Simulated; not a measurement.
# Hf: one candidate structure, part 2 of 3

Where does Hf go from the start given, O type (P6_3/mmc, No. 194)?

DFT PBE, scalar-relativistic, plane waves, PAW.

## 3. A loose first relaxation

File input.yaml:

```yaml
crystal:
  lattice:
    - [3.5462104929, 0.0, 0.0]
    - [-1.7731052465, 3.071108374, 0.0]
    - [0.0, 0.0, 9.1043881946]
  atoms:
    - { symbol: Hf, position: [0.3333333333, 0.6666666667, 0.161] }
    - { symbol: Hf, position: [0.6666666667, 0.3333333333, 0.661] }
    - { symbol: Hf, position: [0.3333333333, 0.6666666667, 0.339] }
    - { symbol: Hf, position: [0.6666666667, 0.3333333333, 0.839] }
basis:
  ecutwfc: 420
kpoints:
  mp_grid: { grid: [6, 6, 2] }
hamiltonian:
  xc: pbe
scf:
  occupations: { method: gaussian, width: 0.1 }
  lower_state_search: "off"
output:
  forces: true
  stress: true
  eigenvalues: true
relax:
  adjacent_minimum: "off"
  f_tol: 0.04
  max_steps: 70
  cell: { stress_tol: 0.4 }
```

Output:

```text
Warning: RAYON_NUM_THREADS=1 ignored (pool sized by the plan → 1); use --threads N
Engine: dft, x86_64-unknown-linux-gnu
Pseudopotentials: kind: paw
Pseudopotential: Hf, paw, valence charge 26, recommended cutoff 420 eV (normal), Hf.paw
Functional definition: PBE
  parameter kappa = 0.804
  parameter beta = 0.06672455060314922
  exchange = pbe_x(kappa = kappa, mu = beta*pi^2/3)
  correlation = pbe_c(beta = beta)
Crystal: 4 atoms, lattice volume = 99.154 Å³
Basis set: ecut = 420 eV, 1933 PW (Γ), exchange–correlation on 48×48×128 points (8 copies of the dense FFT grid, shifted against one another)
Bands: 63, of which v1, the nominal top of the filled ones, is band 52 counted from 1 (51 counted from 0)
Symmetry: 24 space group operations
Space group: P63/mmc (ITA 194), of the structure as read, at distance tolerance 4.6e-5 Å
k-points: 14 of 72
Non-local potential: Hf, projectors of the file, l = 0: 3, l = 1: 2, l = 2: 2, l = 3: 3
PAW form: soft (Blöchl's): semilocal exchange-correlation on the pseudo side does not see the compensation charge
PAW one-centre angular grid: Hf, 590 points (default); XC on 64 Gauss nodes
Initial density: superposition of atomic densities (neutral atoms: chi_scale 0, normalization atom), corrected by the library's trained network
Initial wavefunctions: pseudopotential atomic-orbital guess
Functional: x = pbe(κ = 0.804, μ = 0.2195149727645171), c = pbe(β = 0.06672455060314922)
SCF iter   1: F=—  HF=-62900.523743 eV  |F-HF|=—  |Δ(HF+E_count)|=         —  Δρ=3.47e-1  dr2=1.83e2  ethr=1.77e-3  ⟨swp⟩=7.8  Hψ=4795  notcnv=0  defer=10
preconditioner: auto → LDOS  [metal: Δε(μ)=0.084 eV  Ē_g=23.060 eV  σ=0.100 eV  W_gap=0.42  n_scr=36 (ndim 8)  ℏωp=35.8 eV  f_vac=0.134  D(μ)=5.86/eV (n_scr^D=50)  β→1.0]
SCF iter   2: F=—  HF=-62871.069062 eV  |F-HF|=—  |Δ(HF+E_count)|=    2.95e1  Δρ=2.62e-1  dr2=9.54e1  ethr=1.77e-3  ⟨swp⟩=7.4  Hψ=4448  notcnv=0  defer=59
SCF iter   3: F=—  HF=-62850.616615 eV  |F-HF|=—  |Δ(HF+E_count)|=    2.05e1  Δρ=1.03e-1  dr2=1.37e1  ethr=1.77e-3  ⟨swp⟩=5.6  Hψ=3403  notcnv=0  defer=52
SCF iter   4: F=—  HF=-62842.722249 eV  |F-HF|=—  |Δ(HF+E_count)|=    7.89e0  Δρ=4.53e-2  dr2=1.68e0  ethr=1.77e-3  ⟨swp⟩=5.0  Hψ=3144  notcnv=0  defer=40
SCF iter   5: F=—  HF=-62843.208225 eV  |F-HF|=—  |Δ(HF+E_count)|=   4.86e-1  Δρ=1.64e-2  dr2=1.65e-1  ethr=1.61e-3  ⟨swp⟩=3.7  Hψ=1549  notcnv=0  defer=45
SCF iter   6: F=—  HF=-62843.329019 eV  |F-HF|=—  |Δ(HF+E_count)|=   1.21e-1  Δρ=5.31e-3  dr2=1.54e-2  ethr=1.59e-4  ⟨swp⟩=2.5  Hψ=1436  notcnv=0  defer=40
SCF iter   7: F=—  HF=-62843.334048 eV  |F-HF|=—  |Δ(HF+E_count)|=   5.03e-3  Δρ=1.59e-3  dr2=1.03e-3  ethr=1.48e-5  ⟨swp⟩=3.6  Hψ=1658  notcnv=0  defer=40
SCF iter   8: F=—  HF=-62843.334803 eV  |F-HF|=—  |Δ(HF+E_count)|=   7.55e-4  Δρ=4.14e-4  dr2=9.04e-5  ethr=9.94e-7  ⟨swp⟩=2.9  Hψ=1742  notcnv=0  defer=40
SCF iter   9: F=—  HF=-62843.334476 eV  |F-HF|=—  |Δ(HF+E_count)|=   3.28e-4  Δρ=1.05e-4  dr2=8.04e-6  ethr=8.70e-8  ⟨swp⟩=2.6  Hψ=1511  notcnv=0  defer=40
SCF iter  10: F=—  HF=-62843.334476 eV  |F-HF|=—  |Δ(HF+E_count)|=   6.52e-7  Δρ=2.92e-5  dr2=3.18e-7  ethr=7.73e-9  ⟨swp⟩=3.4  Hψ=1759  notcnv=0  defer=40
SCF iter  11: F=-62843.334476 eV  HF=-62843.334476 eV  |F-HF|=2.74e-9  |Δ(HF+E_count)|=   1.35e-7  Δρ=7.68e-6  dr2=2.15e-8  ethr=9.62e-11  ⟨swp⟩=19.1  Hψ=7546  notcnv=0
SCF 1 converged in 11 iterations: F = -62843.334476 eV  dr2 = 2.15e-8
relax step   1: F+E_penalty+E_count = -62843.33447640 eV  Δ(F+E_penalty+E_count) = +0.000e0 eV  max|allowed force component| = 9.132e1 eV/Å  Δτ_max = 0.0000 Å  P = +146.500 GPa  Ω = 99.154 Å³  (11 SCF iters, dr2 threshold 1.00e-7 eV, accepted)
Crystal: 4 atoms, lattice volume = 101.701 Å³
Basis set: ecut = 420 eV, 1993 PW (Γ), exchange–correlation on 48×48×128 points (8 copies of the dense FFT grid, shifted against one another)
Initial density: handed on by an earlier stage of this run
Initial wavefunctions: those handed on with the density
SCF iter   1: F=—  HF=-62879.347899 eV  |F-HF|=—  |Δ(HF+E_count)|=         —  Δρ=7.25e-2  dr2=1.09e1  ethr=3.10e-3  ⟨swp⟩=6.6  Hψ=3719  notcnv=0  defer=3
preconditioner: auto → Kerker (q_TF=auto, 2.738 Å⁻¹)  [metal: Δε(μ)=0.076 eV  Ē_g=16.730 eV  σ=0.100 eV  W_gap=0.41  n_scr=38 (ndim 8)  ℏωp=36.1 eV  f_vac=0.000  D(μ)=4.81/eV (n_scr^D=50)]
SCF iter   2: F=—  HF=-62877.661890 eV  |F-HF|=—  |Δ(HF+E_count)|=    1.69e0  Δρ=4.31e-2  dr2=4.28e0  ethr=3.10e-3  ⟨swp⟩=2.3  Hψ=1641  notcnv=0  defer=44
SCF iter   3: F=—  HF=-62876.963725 eV  |F-HF|=—  |Δ(HF+E_count)|=   6.98e-1  Δρ=1.77e-2  dr2=4.88e-1  ethr=3.10e-3  ⟨swp⟩=2.9  Hψ=1593  notcnv=0  defer=46
SCF iter   4: F=—  HF=-62876.458451 eV  |F-HF|=—  |Δ(HF+E_count)|=   5.05e-1  Δρ=6.89e-3  dr2=6.76e-2  ethr=4.70e-4  ⟨swp⟩=2.9  Hψ=1841  notcnv=0  defer=52
SCF iter   5: F=—  HF=-62876.461084 eV  |F-HF|=—  |Δ(HF+E_count)|=   2.63e-3  Δρ=2.63e-3  dr2=9.95e-3  ethr=6.50e-5  ⟨swp⟩=2.2  Hψ=1684  notcnv=0  defer=50
SCF iter   6: F=—  HF=-62876.457110 eV  |F-HF|=—  |Δ(HF+E_count)|=   3.97e-3  Δρ=7.74e-4  dr2=9.98e-4  ethr=9.56e-6  ⟨swp⟩=2.0  Hψ=1479  notcnv=0  defer=50
SCF iter   7: F=—  HF=-62876.456911 eV  |F-HF|=—  |Δ(HF+E_count)|=   1.99e-4  Δρ=3.36e-4  dr2=1.99e-4  ethr=9.59e-7  ⟨swp⟩=2.9  Hψ=1581  notcnv=0  defer=50
SCF iter   8: F=—  HF=-62876.456728 eV  |F-HF|=—  |Δ(HF+E_count)|=   1.83e-4  Δρ=7.24e-5  dr2=4.30e-6  ethr=1.92e-7  ⟨swp⟩=2.0  Hψ=1393  notcnv=0  defer=50
SCF iter   9: F=-62876.456729 eV  HF=-62876.456729 eV  |F-HF|=2.16e-7  |Δ(HF+E_count)|=   1.06e-6  Δρ=1.86e-5  dr2=3.19e-7  ethr=3.85e-10  ⟨swp⟩=10.6  Hψ=5280  notcnv=0
SCF 2 converged in 9 iterations: F = -62876.456729 eV  dr2 = 3.19e-7
relax step   2: F+E_penalty+E_count = -62876.45672864 eV  Δ(F+E_penalty+E_count) = -3.312e1 eV  max|allowed force component| = 1.237e1 eV/Å  Δτ_max = 0.1969 Å  P = +10.752 GPa  Ω = 101.701 Å³  energy of the carried Pulay correction = -2.061e-2 eV  (9 SCF iters, dr2 threshold 4.00e-7 eV, accepted)
Crystal: 4 atoms, lattice volume = 91.983 Å³
Basis set: ecut = 420 eV, 1843 PW (Γ), exchange–correlation on 48×48×128 points (8 copies of the dense FFT grid, shifted against one another)
iter 1 solved again at ethr=1.85e-4 eV; its pass at ethr=3.10e-3 eV (dr2=1.92e-1 eV) is discarded
SCF iter   1: F=—  HF=-62879.025730 eV  |F-HF|=—  |Δ(HF+E_count)|=         —  Δρ=1.31e-2  dr2=1.94e-1  ethr=1.85e-4  ⟨swp⟩=1.9  Hψ=5228  notcnv=0
preconditioner: auto → Kerker (q_TF=auto, 2.785 Å⁻¹)  [metal: Δε(μ)=0.066 eV  Ē_g=17.425 eV  σ=0.100 eV  W_gap=0.36  n_scr=38 (ndim 8)  ℏωp=37.9 eV  f_vac=0.000  D(μ)=5.53/eV (n_scr^D=50)]
SCF iter   2: F=—  HF=-62878.982309 eV  |F-HF|=—  |Δ(HF+E_count)|=   4.34e-2  Δρ=7.27e-3  dr2=6.66e-2  ethr=1.85e-4  ⟨swp⟩=1.8  Hψ=1082  notcnv=0
SCF iter   3: F=—  HF=-62878.966690 eV  |F-HF|=—  |Δ(HF+E_count)|=   1.56e-2  Δρ=1.78e-3  dr2=4.69e-3  ethr=6.40e-5  ⟨swp⟩=2.0  Hψ=1613  notcnv=0
SCF iter   4: F=—  HF=-62878.961372 eV  |F-HF|=—  |Δ(HF+E_count)|=   5.32e-3  Δρ=9.98e-4  dr2=7.87e-4  ethr=4.51e-6  ⟨swp⟩=2.1  Hψ=1606  notcnv=0
SCF iter   5: F=—  HF=-62878.961416 eV  |F-HF|=—  |Δ(HF+E_count)|=   4.43e-5  Δρ=2.08e-4  dr2=3.39e-5  ethr=7.57e-7  ⟨swp⟩=2.0  Hψ=1605  notcnv=0
SCF iter   6: F=—  HF=-62878.961304 eV  |F-HF|=—  |Δ(HF+E_count)|=   1.12e-4  Δρ=7.63e-5  dr2=6.45e-6  ethr=3.26e-8  ⟨swp⟩=2.1  Hψ=1647  notcnv=0
SCF iter   7: F=—  HF=-62878.961303 eV  |F-HF|=—  |Δ(HF+E_count)|=   5.85e-7  Δρ=2.75e-5  dr2=9.45e-7  ethr=6.20e-9  ⟨swp⟩=2.0  Hψ=1601  notcnv=0
SCF iter   8: F=-62878.961303 eV  HF=-62878.961303 eV  |F-HF|=4.34e-8  |Δ(HF+E_count)|=   3.48e-7  Δρ=8.11e-6  dr2=6.15e-8  ethr=3.85e-10  ⟨swp⟩=7.8  Hψ=4609  notcnv=0
SCF 3 converged in 8 iterations: F = -62878.961303 eV  dr2 = 6.15e-8
relax step   3: F+E_penalty+E_count = -62878.96130287 eV  Δ(F+E_penalty+E_count) = -2.505e0 eV  max|allowed force component| = 9.590e0 eV/Å  Δτ_max = 0.0354 Å  P = +12.630 GPa  Ω = 91.983 Å³  energy of the carried Pulay correction = +6.099e-2 eV  (8 SCF iters, dr2 threshold 4.00e-7 eV, accepted)
[... from here on, the SCF cycles and remarks between the steps are left out ...]
relax step   4: F+E_penalty+E_count = -62882.72929673 eV  Δ(F+E_penalty+E_count) = -3.768e0 eV  max|allowed force component| = 4.934e0 eV/Å  Δτ_max = 0.0730 Å  P = +7.822 GPa  Ω = 88.565 Å³  energy of the carried Pulay correction = +9.170e-2 eV  (9 SCF iters, dr2 threshold 4.00e-7 eV, accepted)
relax step   5: F+E_penalty+E_count = -62884.45945501 eV  Δ(F+E_penalty+E_count) = -1.730e0 eV  max|allowed force component| = 1.111e0 eV/Å  Δτ_max = 0.0917 Å  P = +10.842 GPa  Ω = 85.005 Å³  energy of the carried Pulay correction = +1.249e-1 eV  (8 SCF iters, dr2 threshold 4.00e-7 eV, accepted)
relax step   6: F+E_penalty+E_count = -62884.76947265 eV  Δ(F+E_penalty+E_count) = -3.100e-1 eV  max|allowed force component| = 5.776e-2 eV/Å  Δτ_max = 0.0422 Å  P = +4.964 GPa  Ω = 89.924 Å³  energy of the carried Pulay correction = +7.936e-2 eV  (8 SCF iters, dr2 threshold 4.00e-7 eV, accepted)
relax step   7: F+E_penalty+E_count = -62884.52046671 eV  Δ(F+E_penalty+E_count) = +2.490e-1 eV  max|allowed force component| = 2.773e-1 eV/Å  Δτ_max = 0.0154 Å  P = -7.127 GPa  Ω = 102.759 Å³  energy of the carried Pulay correction = -2.902e-2 eV  (7 SCF iters, dr2 threshold 4.00e-7 eV, rejected (line search))
relax step   8: F+E_penalty+E_count = -62884.80257710 eV  Δ(F+E_penalty+E_count) = -3.310e-2 eV  max|allowed force component| = 4.133e-2 eV/Å  Δτ_max = 0.0044 Å  P = +0.763 GPa  Ω = 93.545 Å³  energy of the carried Pulay correction = +4.732e-2 eV  (9 SCF iters, accepted)
relax step   9: F+E_penalty+E_count = -62884.79749988 eV  Δ(F+E_penalty+E_count) = +5.077e-3 eV  max|allowed force component| = 1.496e-2 eV/Å  Δτ_max = 0.0048 Å  P = -0.046 GPa  Ω = 94.494 Å³  energy of the carried Pulay correction = +3.912e-2 eV  (7 SCF iters, dr2 threshold 4.00e-7 eV, accepted)
relax step  10: F+E_penalty+E_count = -62884.80637483 eV  Δ(F+E_penalty+E_count) = -8.875e-3 eV  max|allowed force component| = 1.598e-2 eV/Å  Δτ_max = 0.0000 Å  P = -1.198 GPa  Ω = 94.494 Å³  stress off target by 1.45e0 GPa  SCF on the basis re-selected at this cell (its energy is not comparable with the rows above)  (6 SCF iters)
relax step  11: F+E_penalty+E_count = -62884.81228599 eV  Δ(F+E_penalty+E_count) = -5.911e-3 eV  max|allowed force component| = 1.222e-3 eV/Å  Δτ_max = 0.0037 Å  P = -0.030 GPa  Ω = 93.251 Å³  energy of the carried Pulay correction = +3.149e-4 eV  (5 SCF iters, dr2 threshold 4.00e-7 eV, accepted)
iter 1 solved again at ethr=6.48e-9 eV; its pass at ethr=3.10e-3 eV (dr2=6.74e-6 eV) is discarded
SCF iter   1: F=—  HF=-62884.811981 eV  |F-HF|=—  |Δ(HF+E_count)|=         —  Δρ=1.52e-5  dr2=1.10e-7  ethr=6.48e-9  ⟨swp⟩=4.0  Hψ=5551  notcnv=0
preconditioner: auto → Kerker (q_TF=auto, 2.778 Å⁻¹)  [metal: Δε(μ)=0.061 eV  Ē_g=17.262 eV  σ=0.100 eV  W_gap=0.34  n_scr=38 (ndim 8)  ℏωp=37.7 eV  f_vac=0.000  D(μ)=3.12/eV (n_scr^D=26)]
SCF iter   2: F=—  HF=-62884.811997 eV  |F-HF|=—  |Δ(HF+E_count)|=   1.67e-5  Δρ=1.50e-5  dr2=1.46e-7  ethr=1.05e-10  ⟨swp⟩=3.2  Hψ=2061  notcnv=0
SCF iter   3: F=—  HF=-62884.811997 eV  |F-HF|=—  |Δ(HF+E_count)|=   3.65e-9  Δρ=8.35e-6  dr2=5.32e-8  ethr=1.05e-10  ⟨swp⟩=2.0  Hψ=1382  notcnv=0
SCF iter   4: F=—  HF=-62884.811997 eV  |F-HF|=—  |Δ(HF+E_count)|=   2.95e-9  Δρ=3.20e-6  dr2=9.54e-9  ethr=5.11e-11  ⟨swp⟩=3.0  Hψ=1493  notcnv=0
SCF iter   5: F=-62884.811997 eV  HF=-62884.811997 eV  |F-HF|=6.26e-10  |Δ(HF+E_count)|=  1.96e-10  Δρ=1.11e-6  dr2=1.60e-9  ethr=2.46e-12  ⟨swp⟩=4.4  Hψ=3541  notcnv=0
SCF 12 converged in 5 iterations: F = -62884.811997 eV  dr2 = 1.60e-9
relax step  12: F+E_penalty+E_count = -62884.81199729 eV  Δ(F+E_penalty+E_count) = +2.887e-4 eV  max|allowed force component| = 1.220e-3 eV/Å  Δτ_max = 0.0000 Å  P = -0.030 GPa  Ω = 93.251 Å³  stress off target by 6.03e-2 GPa  SCF on the basis re-selected at this cell (its energy is not comparable with the rows above)  (5 SCF iters)
basis re-selected at this cell: Δ(F+E_penalty+E_count) = +2.887e-4 eV, ΔP = +0.000 GPa vs the last step (what re-selecting the basis moved, of the pressure what is left beyond the Pulay correction that the steps carried, after the strain that the cell walked since its last selection, with what the two solves' SCF thresholds leave and, on support functions, any second-order correction that the steps lacked; it is no measure of the basis error at this ecutwfc). This SCF's stress stands 6.03e-2 GPa from its target on what of the cell is left free (relax.cell.stress_tol is 4.00e-1 GPa) and its largest allowed force component is 1.22e-3 eV/Å (relax.f_tol is 4.00e-2 eV/Å): within both
SCF converged after 5 iterations
Free energy (F): -62884.811997 eV
Harris-Foulkes:  -62884.811997 eV  (|F-HF|=6.26e-10)
Internal energy: -62884.796409 eV  (E = F + TS)
E sigma→0 (E₀):  -62884.804203 eV
Entropy (-TS):   -0.015588 eV (-3.897 meV/atom)
Fermi energy:    19.005345 eV
--- Per-component energies (eV) ---
  E_band       = 37.158896
  E_kinetic    = 1696.080208
  E_local      = -21212.508224  (includes V_loc(G=0)·N_el)
  E_nonlocal   = -4977.287618
  E_hartree    = 9954.097495
  E_xc         = -1200.064512
  E_vxc        = -1064.215118  (∫ρ·V_xc dr)
  E_paw        = -27711.494536  (= ΣΔE_a)
  E_vpaw       = 5686.892145  (= ΣTr[D̂ρ^β])
  E_aug_tail   = -0.000005  (compensation charges beyond the density's cutoff)
  E_ewald      = -19433.619217
  E_smearing   = -0.015588  (= −TS)
  E_closure    = -0.000000  (closes the sum)
  Σ components = -62884.811997   (vs F -62884.811997, Δ=0.00e0)
--- Forces (eV/Å), atoms counted from 1 ---
  atom   1  Hf     0.00000000    -0.00000000     0.00121957
  atom   2  Hf    -0.00000000     0.00000000     0.00121957
  atom   3  Hf     0.00000000    -0.00000000    -0.00121957
  atom   4  Hf    -0.00000000     0.00000000    -0.00121957
  max |Σ_I F_I| component: 7.40e-17 eV/Å
--- Stress (GPa, compression-positive) ---
       -0.014103       0.000000      -0.000000
        0.000000      -0.014103       0.000000
       -0.000000       0.000000      -0.060328
  P = ⅓ Tr σ = -0.0295 GPa (-0.295 kbar)
--- Band table (eV; the first three rows and the last of 14) ---
  k-point 0: bands = ["-43.0710", "-43.0457", "-43.0154", "-42.9898", "-12.2814", "-11.8869", "-11.7242", "-11.4410", "-11.4410", "-11.4045", "-11.4045", "-11.3456", "-11.3456", "-11.3084", "-11.3084", "-11.2969", "6.9517", "6.9786", "6.9855", "6.9855", "6.9858", "6.9920", "6.9920", "6.9969", "7.0018", "7.0018", "7.0035", "7.0035", "7.0083", "7.0087", "7.0142", "7.0256", "7.0256", "7.0343", "7.0343", "7.0354", "7.0417", "7.0417", "7.0568", "7.0568", "7.0875", "7.0878", "7.0904", "7.0907", "11.8110", "13.2478", "13.8196", "15.3966", "17.4488", "18.5209", "19.6229", "19.9543", "19.9543", "20.1751", "20.1751", "20.3168", "20.3168", "20.6507", "20.6507", "20.6665", "22.0785", "22.0785", "23.2324"]
  k-point 1: bands = ["-43.0611", "-43.0611", "-42.9998", "-42.9998", "-12.1498", "-12.1498", "-11.4449", "-11.4449", "-11.4262", "-11.4262", "-11.4262", "-11.4262", "-11.3236", "-11.3236", "-11.3236", "-11.3236", "6.9608", "6.9608", "6.9919", "6.9919", "6.9919", "6.9919", "6.9941", "6.9941", "6.9973", "6.9973", "6.9973", "6.9973", "7.0099", "7.0099", "7.0251", "7.0251", "7.0320", "7.0320", "7.0320", "7.0320", "7.0494", "7.0494", "7.0494", "7.0494", "7.0876", "7.0876", "7.0905", "7.0905", "12.2847", "12.2847", "14.8427", "14.8427", "17.9494", "17.9494", "20.0842", "20.0842", "20.0842", "20.0842", "20.1303", "20.1303", "20.4301", "20.4301", "20.4301", "20.4301", "22.4647", "22.4647", "22.4647"]
  k-point 2: bands = ["-43.0577", "-43.0325", "-43.0087", "-42.9832", "-12.2350", "-11.8579", "-11.7786", "-11.5803", "-11.5519", "-11.4933", "-11.4869", "-11.4496", "-11.4395", "-11.3725", "-11.3343", "-11.2857", "6.9584", "6.9796", "6.9834", "6.9868", "6.9913", "6.9934", "6.9976", "6.9999", "7.0012", "7.0041", "7.0097", "7.0120", "7.0185", "7.0193", "7.0232", "7.0248", "7.0260", "7.0264", "7.0338", "7.0360", "7.0405", "7.0409", "7.0479", "7.0542", "7.0728", "7.0737", "7.0749", "7.0764", "12.6153", "14.0131", "14.5097", "16.2575", "17.4050", "18.0961", "18.9762", "19.3945", "19.5054", "19.8322", "19.8873", "20.4878", "20.6668", "20.7228", "20.8988", "21.3313", "21.4799", "21.8974", "22.3744"]
  k-point 13: bands = ["-42.9981", "-42.9981", "-42.9733", "-42.9733", "-12.0221", "-12.0221", "-11.9036", "-11.9036", "-11.8982", "-11.8982", "-11.6905", "-11.6905", "-11.6429", "-11.6429", "-11.4211", "-11.4211", "6.9797", "6.9797", "6.9854", "6.9854", "6.9918", "6.9918", "7.0067", "7.0067", "7.0097", "7.0097", "7.0120", "7.0120", "7.0205", "7.0205", "7.0221", "7.0221", "7.0234", "7.0234", "7.0323", "7.0323", "7.0389", "7.0389", "7.0422", "7.0422", "7.0683", "7.0683", "7.0686", "7.0686", "17.0968", "17.0968", "17.1349", "17.1349", "17.8778", "17.8778", "17.8849", "17.8849", "17.9819", "17.9819", "20.5484", "20.5484", "20.6198", "20.6198", "21.7451", "21.7451", "22.8604", "22.8604", "24.7034"]
--- Relaxed structure (10 steps of the walk, 9 accepted, 2 SCFs on fresh bases) ---
  F+E_penalty+E_count = -62884.81199729 eV   max|allowed force component| = 1.220e-3 eV/Å   (the final SCF, on the basis selected at the relaxed cell)
  cell:  # Å, volume = 93.2505 Å³
    - [3.1706247144957973, 2.5810113529643068e-11, 0.0]
    - [-1.585312357270251, 2.7458415486072387, 0.0]
    - [0.0, 0.0, 10.71102304202838]
  atoms:
    - { symbol: Hf, position: [0.3333333333333333, 0.6666666666666667, 0.11216789341375503] }
    - { symbol: Hf, position: [0.6666666666666666, 0.33333333333333337, 0.612167893413755] }
    - { symbol: Hf, position: [0.3333333333333333, 0.6666666666666667, 0.38783210658624495] }
    - { symbol: Hf, position: [0.6666666666666666, 0.33333333333333337, 0.8878321065862452] }
```

Wall time 46 s (1 thread of an x86-64 CPU, shared host); peak memory 0.52 GiB.

The steps of the relaxation:

| step | E - E(step 1) (eV/cell) | largest force component (eV/Å) | pressure (GPa) | volume (Å³) |
| --- | --- | --- | --- | --- |
| 1 | 0.0000 | 91.3177 | 146.50 | 99.15 |
| 2 | -33.1223 | 12.3735 | 10.75 | 101.70 |
| 3 | -35.6268 | 9.5897 | 12.63 | 91.98 |
| 4 | -39.3948 | 4.9342 | 7.82 | 88.57 |
| 5 | -41.1250 | 1.1110 | 10.84 | 85.01 |
| 6 | -41.4350 | 0.0578 | 4.96 | 89.92 |
| 7 | -41.1860 | 0.2773 | -7.13 | 102.76 |
| 8 | -41.4681 | 0.0413 | 0.76 | 93.54 |
| 9 | -41.4630 | 0.0150 | -0.05 | 94.49 |
| 10 | -41.4719 | 0.0160 | -1.20 | 94.49 |
| 11 | -41.4778 | 0.0012 | -0.03 | 93.25 |
| 12 | -41.4775 | 0.0012 | -0.03 | 93.25 |

Step 1 is the start. Steps 10, 12 each repeat the geometry before them on a plane-wave basis chosen anew, so the energy can jump there without any move. The walk judges its steps with a correction for the finite basis (Pulay term) that this column leaves out, so accepted steps can climb here and lower ones be refused.

|  | before | after | change |
| --- | --- | --- | --- |
| a (Å) | 3.546 | 3.171 | -10.6 % |
| b (Å) | 3.546 | 3.171 | -10.6 % |
| c (Å) | 9.104 | 10.711 | +17.6 % |
| volume (Å³/atom) | 24.79 | 23.31 | -6.0 % |
| shortest distance (Å) | 1.621 | 2.953 | +82.2 % |
| space group (0.01 Å) | P6_3/mmc | P6_3/mmc | same |

The run keeps the 24 symmetry operations of the start, so it could not have lowered the symmetry.

(Continued in part 3 of 3.)
